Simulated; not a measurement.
Consider vertical energies of changing the electron count of C2H2BCl2, SMILES C=[C]B(Cl)Cl (unnamed code's Python interface).

`run_ip.py`
```python
'''Vertical ionisation energy and electron affinity of C2H2BCl2.'''

import logging
import sys

import dft as az
from ase import Atoms

logging.basicConfig(stream=sys.stdout, format='[%(levelname)s] %(message)s')
logger = logging.getLogger('dft_job')
logger.setLevel(logging.INFO)


def energy(molecule, charge=0, unpaired=0):
    calc = molecule.calculation().basis(gaussian='def2-SVPD').functional('b3lyp', dispersion='d4')
    if charge:
        calc = calc.charge(charge)
    if unpaired:
        calc = calc.spin('collinear', total=unpaired)
    return calc.run(threads=1).report['free_energy_ev']


def main() -> None:
    atoms = Atoms(['C', 'C', 'B', 'Cl', 'Cl', 'H', 'H'], positions=[
        (-1.2762, -0.4085, 0.2819),
        (-0.0297, -0.8054, 0.0209),
        (1.1541, 0.1896, -0.2517),
        (0.91, 2.0214, -0.2321),
        (2.8318, -0.4876, -0.6005),
        (-2.0449, -1.152, 0.4607),
        (-1.545, 0.6425, 0.3209),
    ])
    mol = az.Crystal.molecule_from_ase(atoms)

    # delta-SCF style differences, no relaxation
    parent = energy(mol, 0, 1)
    cation = energy(mol, 1, 0)
    logger.info(f'E(N)   = {parent:.5f} eV')
    logger.info(f'E(N-1) = {cation:.5f} eV  (0 unpaired)')
    logger.info(f'vertical ionisation energy {cation - parent:.3f} eV')
    anion = energy(mol, -1, 0)
    logger.info(f'E(N+1) = {anion:.5f} eV  (0 unpaired)')
    logger.info(f'vertical electron affinity {parent - anion:.3f} eV' + ('' if anion < parent else ' (unbound in this basis)'))
    logger.info(f'fundamental gap IP - EA = {cation + anion - 2 * parent:.3f} eV')


if __name__ == '__main__':
    main()
```

What does it cost to change the electron count at this fixed geometry?

At this unrelaxed geometry removing an electron costs 10.09 eV and adding one releases 1.44 eV.

What the script printed:

```console
$ python run_ip.py
[INFO] E(N)   = -27819.37948 eV
[INFO] E(N-1) = -27809.29004 eV  (0 unpaired)
[INFO] vertical ionisation energy 10.089 eV
[INFO] E(N+1) = -27820.82390 eV  (0 unpaired)
[INFO] vertical electron affinity 1.444 eV
[INFO] fundamental gap IP - EA = 8.645 eV
```

The settings weren't tested for convergence. The geometry is a force-field or estimated start, not a minimum of this method, and the basis set is short of its limit. All parts are taken at fixed geometry, without zero-point energy. At an unrelaxed start these energies can be a whole eV from those at the minimum, and a small affinity can change sign. The species is open-shell (spin multiplicity 2). b3lyp holds the VWN-RPA fit, as in Gaussian; the form of ORCA and Turbomole is b3lyp5. Only the spin states typed were run; another state of an ion can lie lower, by up to an eV or two. Timing: 17 s on 1 thread of Arm Neoverse V2, with other jobs on the host, peak memory 0.45 GiB.

(Lines on the test bed's own set-up are left out of the output.)
